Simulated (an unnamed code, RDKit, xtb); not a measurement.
# Isomers of CH8BNSi3, a sample narrowed down, part 2 of 2

A sample of isomers of CH8BNSi3 is drawn. Aim: find which of them has the lowest free energy at 298.15 K, then its properties. The sample is small against all isomers, and the most stable one of this formula need not be in it.

xtb, the unnamed code and PySCF; isolated molecules. The steps go on from the part before.

## (10) c550a at MP2/def2-TZVPP

input.yaml

```yaml
crystal:
  periodic: [false, false, false]
  atoms:
    - {symbol: C, position_ang: [-0.220285, 1.709458, 0.832702]}
    - {symbol: B, position_ang: [0.590642, 3.097438, -1.262883]}
    - {symbol: "N", position_ang: [0.174455, 2.473136, 0.022559]}
    - {symbol: Si, position_ang: [0.681296, 1.369440, -2.442346]}
    - {symbol: Si, position_ang: [-0.644752, -0.388128, -1.528537]}
    - {symbol: Si, position_ang: [-0.735862, -0.107256, 0.844867]}
    - {symbol: H, position_ang: [-0.282737, 3.846324, -1.685606]}
    - {symbol: H, position_ang: [1.711454, 3.589744, -1.212749]}
    - {symbol: H, position_ang: [2.065720, 0.768523, -2.525310]}
    - {symbol: H, position_ang: [0.191511, 1.563522, -3.857155]}
    - {symbol: H, position_ang: [-2.083590, -0.360678, -1.978206]}
    - {symbol: H, position_ang: [-0.095946, -1.772344, -1.759739]}
    - {symbol: H, position_ang: [-2.071948, -0.209216, 1.521554]}
    - {symbol: H, position_ang: [0.295336, -0.834956, 1.659720]}
basis:
  gaussian: {orbitals: def2-TZVPP}
correlation: {method: mp2, frozen_orbitals: {B: 1, H: 0, "N": 1, Si: 5, C: 1}}
```

Launch:

```sh
$ dft run input.yaml --threads 2 --pin off --max-ram 5220MiB --events-out events.jsonl --progress --plain --runs-dir runs
```

Standard output:

```text
Warning: RAYON_NUM_THREADS=2 ignored (pool sized by the plan → 2); use --threads N
Functional definition: HF
  name "HF"
  exchange = exact_x
  correlation = 0
1918 factors; integrals over basis functions are off by at most 1.2e-3 eV
mean field evaluation 1: about -26893.2872 eV, gradient 3.4e1 eV
mean field evaluation 2: about -26893.6758 eV, gradient 3.4e1 eV
mean field evaluation 4: about -26897.9045 eV, gradient 6.7e0 eV
mean field evaluation 8: about -26898.0927 eV, gradient 4.3e-1 eV
mean field evaluation 16: about -26898.0949 eV, gradient 2.3e-6 eV
mean field -26898.09494282 eV, -988.4867569651 hartree, gradient 2.3e-6 eV, S^2 0.000000; 0 other end points of the search recorded, 0 dependent functions left out; unrestricted orbitals would lower it
18 core orbitals not correlated: weight in the atoms' cores, before any rotation towards them, 1.000 or more for the frozen orbitals, at most 0.000 for the correlated occupied ones
reference -26898.09494282 eV, -988.4867569651 hartree; 16, 16 occupied and 297, 297 virtual orbitals, 1918 factors
second order -22.92263593 eV of doubles, -0.00000000 eV of singles
Total energy: -26921.01757875 eV, -989.3291482980 hartree
```

Wall time 11 s (2 threads of Intel Xeon 6975P-C (Granite Rapids), shared host); peak memory 1.1 GiB.

## (11) c324a at CCSD(T)/def2-SVP

input.yaml

```yaml
crystal:
  periodic: [false, false, false]
  atoms:
    - {symbol: C, position_ang: [0.493129, 1.509094, -0.823350]}
    - {symbol: B, position_ang: [0.204222, 0.465945, 2.319240]}
    - {symbol: N, position_ang: [1.196790, 1.613960, -1.759133]}
    - {symbol: Si, position_ang: [-0.579638, 1.314844, 0.669587]}
    - {symbol: Si, position_ang: [-1.047782, -0.911592, 0.947229]}
    - {symbol: Si, position_ang: [0.186409, -2.495560, -0.265601]}
    - {symbol: H, position_ang: [-0.373965, 0.801736, 3.338048]}
    - {symbol: H, position_ang: [1.411684, 0.315253, 2.303757]}
    - {symbol: H, position_ang: [-1.718831, 2.277754, 0.662098]}
    - {symbol: H, position_ang: [-0.121349, -0.871373, 2.338700]}
    - {symbol: H, position_ang: [-2.325634, -1.338789, 1.610693]}
    - {symbol: H, position_ang: [-0.592728, -2.831305, -1.505622]}
    - {symbol: H, position_ang: [1.492995, -1.849455, -0.622384]}
    - {symbol: H, position_ang: [0.414436, -3.739026, 0.548236]}
basis:
  gaussian:
    orbitals: def2-SVP
correlation:
  method: ccsd_t
  frozen_orbitals: {B: 1, H: 0, "N": 1, Si: 5, C: 1}
```

Launch:

```sh
$ dft run input.yaml --threads 2 --pin off --max-ram 5220MiB --events-out events.jsonl --progress --plain --runs-dir runs
```

Standard output (excerpt; [...] marks lines left out):

```text
Warning: RAYON_NUM_THREADS=2 ignored (pool sized by the plan → 2); use --threads N
[... 2 set-up lines as earlier in the session ...]
[...]
1348 factors; integrals over basis functions are off by at most 1.2e-3 eV
[...]
mean field -26885.50091881 eV, -988.0239351192 hartree, gradient 2.0e-6 eV, S^2 0.000000; 0 other end points of the search recorded, 0 dependent functions left out
18 core orbitals not correlated: weight in the atoms' cores, before any rotation towards them, 1.000 or more for the frozen orbitals, at most 0.000 for the correlated occupied ones
reference -26885.50091881 eV, -988.0239351192 hartree; 16, 16 occupied and 102, 102 virtual orbitals, 1348 factors
second order -18.65616190 eV of doubles, -0.00000000 eV of singles
cycle   1  -19.68244182 eV  change    -1.0e0 eV  update   1.3e-1
[...]
cycle  10  -20.61084414 eV  change    2.9e-5 eV  update   1.5e-5
perturbative correction -0.82119993 eV, -0.0301785410 hartree
Total energy: -26906.93296288 eV, -988.8115482117 hartree
```

Run time: 9.9 s. Hardware: 2 threads of Intel Xeon 6975P-C (Granite Rapids), shared host; peak memory 0.89 GiB.

For c550a the log finds that unrestricted Hartree-Fock orbitals lie lower, a sign to watch the closed-shell reference there.

## (12) Free energies and the winner

Energies in kcal/mol from c550a; G adds the thermal terms to the CCSD(T)/def2-SVP + MP2/def2-TZVPP - MP2/def2-SVP energy.

| label | SMILES | spin | PBE-D3(BJ)/def2-SVP | HF/def2-SVP | MP2/def2-SVP | CCSD(T)/def2-SVP + MP2/def2-TZVPP - MP2/def2-SVP | G | share at equilibrium | T1 |
| --- | --- | --- | --- | --- | --- | --- | --- | --- | --- |
| c550a | [BH2-]1[N+]#C[SiH2][SiH2][SiH2]1 | singlet | 0.0 | 0.0 | 0.0 | 0.0 | 0.0 | 100.0 % | 0.015 |
| c923a | B[Si]([SiH3])([SiH3])C#N | singlet | 27.2 | -4.3 | 16.0 | 12.9 | 8.2 | < 0.1 % | 0.015 |
| c324a | [N][C][SiH]1[BH2][H][SiH]1[SiH3] ‡ | singlet | 22.1 | 13.9 | 17.5 | 14.8 | 9.9 | < 0.1 % | 0.015 |

‡ marks the bonded skeleton alone, with all bonds drawn single: no Lewis structure was assigned that passes a check against the bond lengths.

Lowest found: c550a, `[BH2-]1[N+]#C[SiH2][SiH2][SiH2]1`, a singlet. Bond lengths: C1–N3 1.181 Å, B2–N3 1.488 Å, B2–Si4 2.094 Å, Si4–Si5 2.384 Å, C1–Si6 1.888 Å, Si5–Si6 2.392 Å, B2–H7 1.226 Å, B2–H8 1.225 Å, Si4–H9 1.511 Å, Si4–H10 1.510 Å, Si5–H11 1.508 Å, Si5–H12 1.507 Å, Si6–H13 1.501 Å, Si6–H14 1.502 Å. Some angles: C1–N3–B2 163.1°, N3–C1–Si6 135.9°, N3–B2–Si4 98.8°, B2–Si4–Si5 111.6°, Si4–Si5–Si6 108.4°, C1–Si6–Si5 95.5°, N3–B2–H7 110.8°, N3–B2–H8 112.9°, Si4–B2–H7 109.9°, Si4–B2–H8 108.4°.

```xyz
14

C    -0.2203    1.7095    0.8327
B     0.5906    3.0974   -1.2629
N     0.1745    2.4731    0.0226
Si    0.6813    1.3694   -2.4423
Si   -0.6448   -0.3881   -1.5285
Si   -0.7359   -0.1073    0.8449
H    -0.2827    3.8463   -1.6856
H     1.7115    3.5897   -1.2127
H     2.0657    0.7685   -2.5253
H     0.1915    1.5635   -3.8572
H    -2.0836   -0.3607   -1.9782
H    -0.0959   -1.7723   -1.7597
H    -2.0719   -0.2092    1.5216
H     0.2953   -0.8350    1.6597
```

## (13) Outcome

This closing draws on all 2 parts.

| quantity | value |
| --- | --- |
| lowest structure found | [BH2-]1[N+]#C[SiH2][SiH2][SiH2]1, singlet |
| next finalist | B[Si]([SiH3])([SiH3])C#N, singlet, 8.2 kcal/mol higher in G |
| share at equilibrium, among the finalists | 100.0 % |
| funnel | 17 starts, 15 minima at GFN2-xTB, 11 screening runs, 5 relaxed, 3 ranked |

The search ends on `[BH2-]1[N+]#C[SiH2][SiH2][SiH2]1`. The margin of 8.2 kcal/mol over the next finalist is beyond the usual error of the last level; it says nothing of structures that weren't ranked. PBE-D3(BJ)/def2-SVP and MP2/def2-SVP already put its bonding pattern lowest among the structures in one piece; HF/def2-SVP favours the singlet B[Si]([SiH3])([SiH3])C#N. 6 minima inside the window were never screened. Lowest found is not proven lowest: the search is finite, and each finalist counts with one conformer. Only 5 drawn patterns were tried, so whole families of isomers are missing, and the result ranks this sample alone.
